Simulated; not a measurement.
# TaAl2O4: one candidate of a structure search, part 4 of 4

Aim: relax a trial structure of TaAl2O4 and see where it ends.

DFT PBE, scalar-relativistic, plane waves, PAW. The steps go on from the part before.

## (7) A run with other settings

input.yaml reads:

```yaml
crystal:
  lattice:
    - [5.2870905462, 0.0, 0.0]
    - [0.0, 5.2870905462, 0.0]
    - [0.0, 0.0, 2.6958425218]
  atoms:
    - { symbol: Ta, position: [0.0, 0.0, 0.0] }
    - { symbol: Al, position: [0.0, 0.5, 0.0] }
    - { symbol: Al, position: [0.5, 0.0, 0.0] }
    - { symbol: O, position: [0.2353811012, 0.7646188988, 0.5] }
    - { symbol: O, position: [0.2353811012, 0.2353811012, 0.5] }
    - { symbol: O, position: [0.7646188988, 0.7646188988, 0.5] }
    - { symbol: O, position: [0.7646188988, 0.2353811012, 0.5] }
basis:
  ecutwfc: 420
kpoints:
  mp_grid: { grid: [8, 8, 14] }
hamiltonian:
  xc: pbe
scf:
  occupations: { method: fixed }
  max_iter: 60
output:
  forces: true
  eigenvalues: true
  stress: true
```

Launch:

```bash
dft run input.yaml --threads 1 --pin off --max-ram 2048MiB --backend cpu --events-out ev --progress --plain --runs-dir out
```

The program printed:

```text
Error: inconsistent input (scf.occupations.method, magnetization): a σ = 0 step fill (method: fixed, or a smearing width below the step floor) cannot realise an odd electron count (43) without a locked total moment — the per-k integer fill puts the same N_el/2 bands in each spin channel; set magnetization.spin_polarized: true with magnetization.spin_locking.lock_magnetization: hard and an odd magnetization.initial_magnetization (the unpaired electron then fills one channel), or use a smearing method with a finite width, such as fermi_dirac
```

It took 0.07 s on 1 thread of Arm Neoverse V1, shared host; peak memory 0.073 GiB.

## (8) Reading the log

The program refused the input before any cycle. The line that matters: «inconsistent input (scf.occupations.method, magnetization): a σ = 0 step fill (method: fixed, or a smearing width below the step floor) cannot realise an odd electron count (43) without a locked total moment ...»

In the input, scf.occupations.method is fixed. A step filling can't move electrons between bands or spin channels.

What to do: set scf.occupations.method to gaussian.

## (9) Summary of results

The summary covers parts 1 to 4. Changes of volume or cell count from the first structure of part 1.

| quantity | value |
| --- | --- |
| symmetry at the end (tolerance 0.05 Å) | space group P4/mmm (No. 123) |
| conventional cell | a = 5.287 Å, b = 5.287 Å, c = 2.696 Å, α = 90.00°, β = 90.00°, γ = 90.00° |
| volume | 10.77 Å³/atom |
| energy over the elements (uncorrected; H, N, O, F and Cl as molecules) | -1.44 eV/atom |
| gap on the mesh | none (metal) |

What this shows: The space group P4/mmm (No. 123) is kept, and the volume per atom grows by 9.2 % from the first guess. It lies below the elements, which doesn't yet make it stable: competing phases were not computed in this session. No finished test with a distortion of lower symmetry is shown, so the end may be a saddle point. Spin-orbit coupling is left out for Ta. A spin-polarised run here lost its starting moments, which speaks against magnetism, though one start doesn't rule it out. Other magnetic orders were not searched.
